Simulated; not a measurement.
# Ge (ordered beta-tin type): the structure under pressure, part 4 of 4

Aim: for Ge (ordered beta-tin type), follow the structure under pressure.

DFT LDA, scalar-relativistic, plane waves, PAW.

### 5 Cell and atoms relaxed at 16 GPa

It takes the final geometry of step 4.

Input file input.yaml:

```yaml
crystal:
  lattice:
    - [-2.4433416026, 2.4433416026, 1.3412349072]
    - [2.4433416026, -2.4433416026, 1.3412349072]
    - [2.4433416026, 2.4433416026, -1.3412349072]
  atoms:
    - { symbol: Ge, position: [0.0, 0.0, 0.0] }
    - { symbol: Ge, position: [0.75, 0.25, 0.5] }
scf:
  occupations: { method: gaussian, width: 0.1 }
output:
  forces: true
  stress: true
  eigenvalues: true
  write_density: true
  write_potential: true
  elf: true
  volumetric_format: npy
hamiltonian:
  xc: lda
basis:
  ecutwfc: 500
kpoints:
  mp_grid: { grid: [18, 18, 18] }
relax:
  f_tol: 0.003
  max_steps: 60
  cell: { stress_tol: 0.02, p_target: 16 }
```

Launch:

```console
dft run input.yaml --threads 1 --pin off --max-ram 4096MiB --backend cpu --events-out ev --progress --plain --runs-dir out
```

The program printed:

```text
Warning: RAYON_NUM_THREADS=1 ignored (pool sized by the plan → 1); use --threads N
Engine: dft, x86_64-unknown-linux-gnu
Pseudopotentials: kind: paw
Pseudopotential: Ge, paw, valence charge 14, recommended cutoff 420 eV (normal), Ge.paw
Functional definition: SPW92
  exchange = slater_x
  correlation = pw_c
Crystal: 2 atoms, lattice volume = 32.028 Å³
Basis set: ecut = 500 eV, 813 PW (Γ)
Bands: 18, of which v1, the nominal top of the filled ones, is band 14 counted from 1 (13 counted from 0)
Symmetry: 16 space group operations
Space group: I41/amd (ITA 141), of the structure as read, at distance tolerance 3.2e-5 Å
k-points: 480 of 5832
Non-local potential: Ge, projectors of the file, l = 0: 2, l = 1: 2, l = 2: 3, l = 3: 1
PAW form: soft (Blöchl's): semilocal exchange-correlation on the pseudo side does not see the compensation charge
PAW frozen core: Ge, regenerated for the run's functional, and the local potential with it (the file was generated under x = pbe(κ = 0.804, μ = 0.2195149727645171), c = pbe(β = 0.06672455060314922))
PAW one-centre angular grid: Ge, 590 points (default); XC on 64 Gauss nodes
Initial density: superposition of atomic densities (neutral atoms: chi_scale 0, normalization atom), corrected by the library's trained network
Initial wavefunctions: pseudopotential atomic-orbital guess
Functional: x = slater, c = lda
SCF iter   1: F=—  HF=-8430.957481 eV  |F-HF|=—  |Δ(HF+E_count)|=         —  Δρ=5.61e-3  dr2=4.66e-3  ethr=1.77e-3  ⟨swp⟩=5.1  Hψ=35778  notcnv=0
preconditioner: auto → none  [metal: Δε(μ)=0.001 eV  Ē_g=24.309 eV  σ=0.100 eV  W_gap=0.00  n_scr=8 (ndim 8)  ℏωp=34.7 eV  f_vac=0.000  D(μ)=0.64/eV (n_scr^D=4)  sad-step TF]
SCF iter   2: F=—  HF=-8430.954894 eV  |F-HF|=—  |Δ(HF+E_count)|=   2.59e-3  Δρ=3.25e-3  dr2=2.11e-3  ethr=1.66e-5  ⟨swp⟩=2.9  Hψ=18987  notcnv=0
SCF iter   3: F=—  HF=-8430.954124 eV  |F-HF|=—  |Δ(HF+E_count)|=   7.70e-4  Δρ=5.16e-4  dr2=2.77e-5  ethr=7.52e-6  ⟨swp⟩=2.0  Hψ=10479  notcnv=0
SCF iter   4: F=—  HF=-8430.954104 eV  |F-HF|=—  |Δ(HF+E_count)|=   1.99e-5  Δρ=1.07e-4  dr2=1.60e-6  ethr=9.91e-8  ⟨swp⟩=2.0  Hψ=13892  notcnv=0
SCF iter   5: F=—  HF=-8430.954102 eV  |F-HF|=—  |Δ(HF+E_count)|=   2.30e-6  Δρ=4.19e-5  dr2=2.27e-7  ethr=5.73e-9  ⟨swp⟩=2.0  Hψ=15286  notcnv=0
SCF iter   6: F=—  HF=-8430.954102 eV  |F-HF|=—  |Δ(HF+E_count)|=   1.38e-7  Δρ=2.20e-5  dr2=6.24e-8  ethr=3.57e-10  ⟨swp⟩=7.8  Hψ=51657  notcnv=0
SCF iter   7: F=-8430.954101 eV  HF=-8430.954101 eV  |F-HF|=9.18e-9  |Δ(HF+E_count)|=   6.44e-8  Δρ=5.25e-6  dr2=3.60e-9  ethr=2.23e-10  ⟨swp⟩=7.2  Hψ=50275  notcnv=0
SCF 1 converged in 7 iterations: F = -8430.954101 eV  dr2 = 3.60e-9
relax step   1: F+E_penalty+E_count = -8430.95410145 eV  Δ(F+E_penalty+E_count) = +0.000e0 eV  max|allowed force component| = 1.388e-17 eV/Å  Δτ_max = 0.0000 Å  P = +11.993 GPa  Ω = 32.028 Å³  (7 SCF iters, dr2 threshold 1.00e-7 eV, accepted)
Crystal: 2 atoms, lattice volume = 30.863 Å³
Basis set: ecut = 500 eV, 789 PW (Γ)
Initial density: handed on by an earlier stage of this run
Initial wavefunctions: those handed on with the density
iter 1 solved again at ethr=1.24e-6 eV; its pass at ethr=3.10e-3 eV (dr2=3.47e-4 eV) is discarded
SCF iter   1: F=—  HF=-8430.847800 eV  |F-HF|=—  |Δ(HF+E_count)|=         —  Δρ=1.42e-3  dr2=3.51e-4  ethr=1.24e-6  ⟨swp⟩=1.0  Hψ=46532  notcnv=0
preconditioner: auto → none  [metal: Δε(μ)=0.011 eV  Ē_g=24.528 eV  σ=0.100 eV  W_gap=0.06  n_scr=8 (ndim 8)  ℏωp=35.4 eV  f_vac=0.000  D(μ)=0.64/eV (n_scr^D=4)]
SCF iter   2: F=—  HF=-8430.847825 eV  |F-HF|=—  |Δ(HF+E_count)|=   2.51e-5  Δρ=7.14e-4  dr2=8.15e-5  ethr=1.24e-6  ⟨swp⟩=1.0  Hψ=8640  notcnv=0
SCF iter   3: F=—  HF=-8430.847842 eV  |F-HF|=—  |Δ(HF+E_count)|=   1.72e-5  Δρ=2.89e-5  dr2=2.10e-7  ethr=2.91e-7  ⟨swp⟩=2.0  Hψ=14729  notcnv=0
SCF iter   4: F=-8430.847841 eV  HF=-8430.847842 eV  |F-HF|=1.01e-7  |Δ(HF+E_count)|=   7.20e-7  Δρ=2.92e-5  dr2=1.11e-7  ethr=7.14e-10  ⟨swp⟩=8.5  Hψ=67630  notcnv=0
SCF 2 converged in 4 iterations: F = -8430.847841 eV  dr2 = 1.11e-7
  Residual-converged pass: ⟨swp⟩=1.0  Hψ=10575  notcnv=0  max |occ|·‖R‖ = 7.1e-9 eV (tolerance 1.0e-8 eV)  dr2=1.11e-7  dr2_onsite=4.84e-8  max |Δocc| = 2.2e-11
relax step   2: F+E_penalty+E_count = -8430.84784140 eV  Δ(F+E_penalty+E_count) = +1.063e-1 eV  max|allowed force component| = 1.388e-17 eV/Å  Δτ_max = 0.0000 Å  P = +17.415 GPa  Ω = 30.863 Å³  energy of the carried Pulay correction = +2.324e-4 eV  (4 SCF iters, dr2 threshold 2.00e-7 eV, accepted)
Crystal: 2 atoms, lattice volume = 31.162 Å³
iter 1 solved again at ethr=1.43e-7 eV; its pass at ethr=3.10e-3 eV (dr2=4.01e-5 eV) is discarded
SCF iter   1: F=—  HF=-8430.879081 eV  |F-HF|=—  |Δ(HF+E_count)|=         —  Δρ=3.77e-4  dr2=2.79e-5  ethr=1.43e-7  ⟨swp⟩=2.0  Hψ=45278  notcnv=0
preconditioner: auto → none  [metal: Δε(μ)=0.008 eV  Ē_g=24.489 eV  σ=0.100 eV  W_gap=0.05  n_scr=8 (ndim 8)  ℏωp=35.2 eV  f_vac=0.000  D(μ)=0.62/eV (n_scr^D=4)]
SCF iter   2: F=—  HF=-8430.879080 eV  |F-HF|=—  |Δ(HF+E_count)|=   4.39e-7  Δρ=1.85e-4  dr2=5.97e-6  ethr=9.95e-8  ⟨swp⟩=1.0  Hψ=8640  notcnv=0
SCF iter   3: F=—  HF=-8430.879081 eV  |F-HF|=—  |Δ(HF+E_count)|=   9.89e-7  Δρ=1.24e-5  dr2=3.44e-8  ethr=7.14e-10  ⟨swp⟩=5.3  Hψ=51281  notcnv=0
SCF iter   4: F=-8430.879081 eV  HF=-8430.879081 eV  |F-HF|=5.49e-9  |Δ(HF+E_count)|=   7.15e-8  Δρ=8.49e-6  dr2=8.58e-9  ethr=1.23e-10  ⟨swp⟩=7.0  Hψ=49806  notcnv=0
SCF 3 converged in 4 iterations: F = -8430.879081 eV  dr2 = 8.58e-9
relax step   3: F+E_penalty+E_count = -8430.87908131 eV  Δ(F+E_penalty+E_count) = -3.124e-2 eV  max|allowed force component| = 1.735e-18 eV/Å  Δτ_max = 0.0000 Å  P = +15.922 GPa  Ω = 31.162 Å³  energy of the carried Pulay correction = +1.718e-4 eV  (4 SCF iters, dr2 threshold 2.00e-7 eV, accepted)
Crystal: 2 atoms, lattice volume = 31.150 Å³
iter 1 solved again at ethr=1.36e-9 eV; its pass at ethr=3.10e-3 eV (dr2=3.81e-7 eV) is discarded
SCF iter   1: F=—  HF=-8430.877836 eV  |F-HF|=—  |Δ(HF+E_count)|=         —  Δρ=3.95e-5  dr2=4.39e-7  ethr=1.36e-9  ⟨swp⟩=2.0  Hψ=45197  notcnv=0
preconditioner: auto → none  [metal: Δε(μ)=0.010 eV  Ē_g=24.487 eV  σ=0.100 eV  W_gap=0.05  n_scr=8 (ndim 8)  ℏωp=35.2 eV  f_vac=0.000  D(μ)=0.62/eV (n_scr^D=4)]
SCF iter   2: F=—  HF=-8430.877836 eV  |F-HF|=—  |Δ(HF+E_count)|=   1.40e-7  Δρ=1.54e-5  dr2=5.76e-8  ethr=1.36e-9  ⟨swp⟩=2.2  Hψ=11656  notcnv=0
SCF iter   3: F=-8430.877836 eV  HF=-8430.877836 eV  |F-HF|=2.61e-9  |Δ(HF+E_count)|=   1.66e-8  Δρ=2.62e-6  dr2=1.27e-9  ethr=1.72e-10  ⟨swp⟩=6.2  Hψ=40421  notcnv=0
SCF 4 converged in 3 iterations: F = -8430.877836 eV  dr2 = 1.27e-9
relax step   4: F+E_penalty+E_count = -8430.87783633 eV  Δ(F+E_penalty+E_count) = +1.245e-3 eV  max|allowed force component| = 6.939e-18 eV/Å  Δτ_max = 0.0000 Å  P = +15.985 GPa  Ω = 31.150 Å³  energy of the carried Pulay correction = +1.744e-4 eV  (3 SCF iters, dr2 threshold 4.81e-8 eV, accepted)
Crystal: 2 atoms, lattice volume = 31.147 Å³
iter 1 solved again at ethr=1.19e-9 eV; its pass at ethr=3.10e-3 eV (dr2=3.33e-7 eV) is discarded
SCF iter   1: F=—  HF=-8430.877551 eV  |F-HF|=—  |Δ(HF+E_count)|=         —  Δρ=3.59e-5  dr2=4.09e-7  ethr=1.19e-9  ⟨swp⟩=2.0  Hψ=45235  notcnv=0
preconditioner: auto → none  [metal: Δε(μ)=0.013 eV  Ē_g=24.487 eV  σ=0.100 eV  W_gap=0.07  n_scr=8 (ndim 8)  ℏωp=35.2 eV  f_vac=0.000  D(μ)=0.61/eV (n_scr^D=4)]
SCF iter   2: F=—  HF=-8430.877551 eV  |F-HF|=—  |Δ(HF+E_count)|=   1.41e-7  Δρ=1.34e-5  dr2=4.89e-8  ethr=1.19e-9  ⟨swp⟩=2.0  Hψ=10133  notcnv=0
SCF iter   3: F=-8430.877551 eV  HF=-8430.877551 eV  |F-HF|=1.11e-9  |Δ(HF+E_count)|=   1.66e-8  Δρ=1.80e-6  dr2=5.16e-10  ethr=2.03e-11  ⟨swp⟩=4.5  Hψ=42581  notcnv=0
SCF 5 converged in 3 iterations: F = -8430.877551 eV  dr2 = 5.16e-10
relax step   5: F+E_penalty+E_count = -8430.87755103 eV  Δ(F+E_penalty+E_count) = +2.853e-4 eV  max|allowed force component| = 1.388e-17 eV/Å  Δτ_max = 0.0000 Å  P = +16.000 GPa  Ω = 31.147 Å³  energy of the carried Pulay correction = +1.750e-4 eV  (3 SCF iters, dr2 threshold 5.68e-9 eV, accepted)
Initial wavefunctions: pseudopotential atomic-orbital guess (no wavefunctions were taken with the density)
iter 1 solved again at ethr=8.77e-8 eV; its pass at ethr=3.10e-3 eV (dr2=2.45e-5 eV) is discarded
SCF iter   1: F=—  HF=-8430.877391 eV  |F-HF|=—  |Δ(HF+E_count)|=         —  Δρ=2.23e-5  dr2=2.36e-8  ethr=8.77e-8  ⟨swp⟩=3.0  Hψ=57253  notcnv=0
SCF iter   2: F=—  HF=-8430.877392 eV  |F-HF|=—  |Δ(HF+E_count)|=   1.94e-7  Δρ=1.34e-5  dr2=1.36e-8  ethr=8.44e-11  ⟨swp⟩=2.0  Hψ=13680  notcnv=0
SCF iter   3: F=—  HF=-8430.877392 eV  |F-HF|=—  |Δ(HF+E_count)|=   6.08e-9  Δρ=2.14e-6  dr2=2.10e-10  ethr=4.85e-11  ⟨swp⟩=2.9  Hψ=15821  notcnv=0
SCF iter   4: F=—  HF=-8430.877392 eV  |F-HF|=—  |Δ(HF+E_count)|=  3.62e-10  Δρ=3.60e-7  dr2=1.24e-11  ethr=1.00e-12  ⟨swp⟩=2.0  Hψ=15366  notcnv=0
SCF iter   5: F=-8430.877392 eV  HF=-8430.877392 eV  |F-HF|=1.82e-12  |Δ(HF+E_count)|=  1.82e-12  Δρ=3.60e-8  dr2=2.42e-13  ethr=1.00e-12  ⟨swp⟩=4.1  Hψ=30865  notcnv=0
SCF 6 converged in 5 iterations: F = -8430.877392 eV  dr2 = 2.42e-13
relax step   6: F+E_penalty+E_count = -8430.87739154 eV  Δ(F+E_penalty+E_count) = +1.595e-4 eV  max|allowed force component| = 1.388e-17 eV/Å  Δτ_max = 0.0000 Å  P = +15.994 GPa  Ω = 31.147 Å³  stress off target by 5.90e-3 GPa  SCF on the basis re-selected at this cell (its energy is not comparable with the rows above)  (5 SCF iters)
basis re-selected at this cell: Δ(F+E_penalty+E_count) = +1.595e-4 eV, ΔP = -0.006 GPa vs the last step (what re-selecting the basis moved, of the pressure what is left beyond the Pulay correction that the steps carried, after the strain that the cell walked since its last selection, with what the two solves' SCF thresholds leave and, on support functions, any second-order correction that the steps lacked; it is no measure of the basis error at this ecutwfc). The dense FFT grid was sized anew with the basis: this SCF ran on 27×27×27 points, the steps before it on 30×30×30, so part of this shift can come from that change (see relax.cell in the input reference). This SCF's stress stands 5.90e-3 GPa from its target on what of the cell is left free (relax.cell.stress_tol is 2.00e-2 GPa) and its largest allowed force component is 1.39e-17 eV/Å (relax.f_tol is 3.00e-3 eV/Å): within both
SCF converged after 5 iterations
Free energy (F): -8430.877392 eV
Harris-Foulkes:  -8430.877392 eV  (|F-HF|=1.82e-12)
Internal energy: -8430.874328 eV  (E = F + TS)
E sigma→0 (E₀):  -8430.875860 eV
Entropy (-TS):   -0.003064 eV (-1.532 meV/atom)
Fermi energy:    13.784131 eV
--- Per-component energies (eV) ---
  E_band       = -159.715909
  E_kinetic    = 229.095151
  E_local      = -4016.096048  (includes V_loc(G=0)·N_el)
  E_nonlocal   = 842.090818
  E_hartree    = 1774.797927
  E_xc         = -154.001115
  E_vxc        = -134.810477  (∫ρ·V_xc dr)
  E_paw        = -3880.278663  (= ΣΔE_a)
  E_vpaw       = -629.591192  (= ΣTr[D̂ρ^β])
  E_aug_tail   = 0.000025  (compensation charges beyond the density's cutoff)
  E_ewald      = -3230.299076
  E_core_change = 3.816652  (= ΣΔE_core)
  E_smearing   = -0.003064  (= −TS)
  E_closure    = 0.000000  (closes the sum)
  Σ components = -8430.877392   (vs F -8430.877392, Δ=0.00e0)
--- Forces (eV/Å), atoms counted from 1 ---
  atom   1  Ge     0.00000000    -0.00000000     0.00000000
  atom   2  Ge     0.00000000     0.00000000     0.00000000
  max |Σ_I F_I| component: 0.00e0 eV/Å
--- Stress (GPa, compression-positive) ---
       15.994096       0.000000      -0.000000
        0.000000      15.994096       0.000000
       -0.000000       0.000000      15.994786
  P = ⅓ Tr σ = 15.9943 GPa (159.943 kbar)
--- Band table (eV; the first three rows and the last of 480) ---
  k-point 0: bands = ["-11.3312", "-11.2382", "-11.2225", "-11.1944", "-11.0286", "-11.0286", "-11.0181", "-11.0181", "-10.9180", "-10.8162", "-1.1848", "10.3333", "10.9426", "10.9426", "16.7644", "22.6083", "22.6083", "23.0573"]
  k-point 1: bands = ["-11.3286", "-11.2389", "-11.2199", "-11.1961", "-11.0298", "-11.0271", "-11.0173", "-11.0171", "-10.9197", "-10.8191", "-1.1454", "9.5632", "10.9866", "11.6041", "16.9810", "21.9669", "22.3797", "23.2600"]
  k-point 2: bands = ["-11.3208", "-11.2409", "-11.2121", "-11.2008", "-11.0336", "-11.0228", "-11.0149", "-11.0141", "-10.9247", "-10.8275", "-1.0273", "8.5088", "11.1182", "12.3463", "17.6171", "20.9797", "21.7888", "23.1103"]
  k-point 479: bands = ["-11.2515", "-11.2515", "-11.0740", "-11.0740", "-11.0378", "-11.0378", "-11.0239", "-11.0239", "-11.0119", "-11.0119", "4.2957", "4.2957", "6.6622", "6.6622", "20.3903", "20.3903", "26.9813", "26.9813"]
--- Relaxed structure (5 steps of the walk, 5 accepted, 1 SCFs on fresh bases) ---
  F+E_penalty+E_count = -8430.87739154 eV   max|allowed force component| = 1.388e-17 eV/Å   (the final SCF, on the basis selected at the relaxed cell)
  cell:  # Å, volume = 31.1470 Å³
    - [-2.421335771610616, 2.421335771610616, 1.3281463369007203]
    - [2.421335771610616, -2.421335771610616, 1.3281463369007203]
    - [2.421335771610616, 2.421335771610616, -1.3281463369007203]
  atoms:
    - { symbol: Ge, position: [-7.38971301000936e-36, -6.1580941750078e-37, -8.00552242751014e-36] }
    - { symbol: Ge, position: [0.75, 0.25000000000000006, 0.5] }
```

Run time: 2.2 min. Hardware: 1 thread of Intel Xeon Platinum 8488C (Sapphire Rapids), shared host; peak memory 0.64 GiB.

Step by step:

| step | energy from step 1 (eV/cell) | largest force component (eV/Å) | pressure (GPa) | volume (Å³) |
| --- | --- | --- | --- | --- |
| 1 | 0.0000 | 0.0000 | 11.99 | 32.03 |
| 2 | 0.1063 | 0.0000 | 17.41 | 30.86 |
| 3 | 0.0750 | 0.0000 | 15.92 | 31.16 |
| 4 | 0.0763 | 0.0000 | 15.98 | 31.15 |
| 5 | 0.0765 | 0.0000 | 16.00 | 31.15 |
| 6 | 0.0767 | 0.0000 | 15.99 | 31.15 |

Step 1 is the start. Step 6 repeats the geometry before it on a plane-wave basis chosen anew for that cell, so its energy need not be comparable with the rows above.

Lengths and angles in the start's conventional setting:

«Before» is this run's own start.

|  | before | after | change |
| --- | --- | --- | --- |
| a (Å) | 4.887 | 4.843 | -0.9 % |
| b (Å) | 4.887 | 4.843 | -0.9 % |
| c (Å) | 2.682 | 2.656 | -1.0 % |
| volume (Å³/atom) | 16.01 | 15.57 | -2.8 % |
| shortest distance (Å) | 2.534 | 2.511 | -0.9 % |
| space group (0.01 Å) | I4_1/amd | I4_1/amd | same |

The run keeps the 16 symmetry operations of the start, so it could not have lowered the symmetry.

Axes a, b and c in the maps are those of this run's conventional cell (a, b, c = 4.843, 4.843, 2.656 Å).

Density in a lattice plane of the grid's cell (edges 4.84 and 2.66 Å, at 0.000 of the third edge), which holds Ge.

Ten even steps from ' ' (0.17 e/Å³) to '@' (56.56 e/Å³):
```
==--..                ..::..                ..--
                    ..++##++..                  
                    ..++##++..                  
                      ..::..                    
                                                
                                                
                                                
                                                
==--..                                      ..--
@@**..                                      ..**
```
Columns run along the first of these edges and rows up along the second, over one cell in 24 and 10 even steps from the bottom left corner. Atoms in the plane (fractional): Ge at (0.00, 0.00), Ge at (0.50, 0.75).

ELF in the same plane.

Ten even steps from '0' (0.02) to '9' (0.62):
```
001478997531013579987410
234679986410001468997643
666788876310001367888766
777766666531013566666777
887644455655455655444678
776643335666666653334667
666654334577777543345666
234566555677777655566543
001467777766666777776410
400368998665456689986300
```
Columns run along the first of these edges and rows up along the second, over one cell in 24 and 10 even steps from the bottom left corner. Atoms in the plane (fractional): Ge at (0.00, 0.00), Ge at (0.50, 0.75).

Both are smooth fields of the valence electrons: close to the nuclei they are not physical.

Maxima of ELF outside the ion cores: 0.63 on the Ge–Ge line, 1.2 Å from Ge.

### 6 Summary of results

What follows sums up all 4 parts.

| step | volume (Å³/atom) | pressure (GPa) | energy above the lowest (meV/atom) | gap on the mesh (eV) | time |
| --- | --- | --- | --- | --- | --- |
| 2 | 17.14 | 4.0 | 0.0 | 0.00 | 89 s |
| 3 | 16.53 | 8.0 | 22.7 | 0.00 | 2.1 min |
| 4 | 16.01 | 12.0 | 54.6 | 0.00 | 2.1 min |
| 5 | 15.57 | 16.0 | 92.9 | 0.00 | 2.2 min |

From 4 to 16 GPa the volume falls by 9.2 %; both ends are metals on the mesh. The space group stays I4_1/amd, which the runs' symmetry holds.
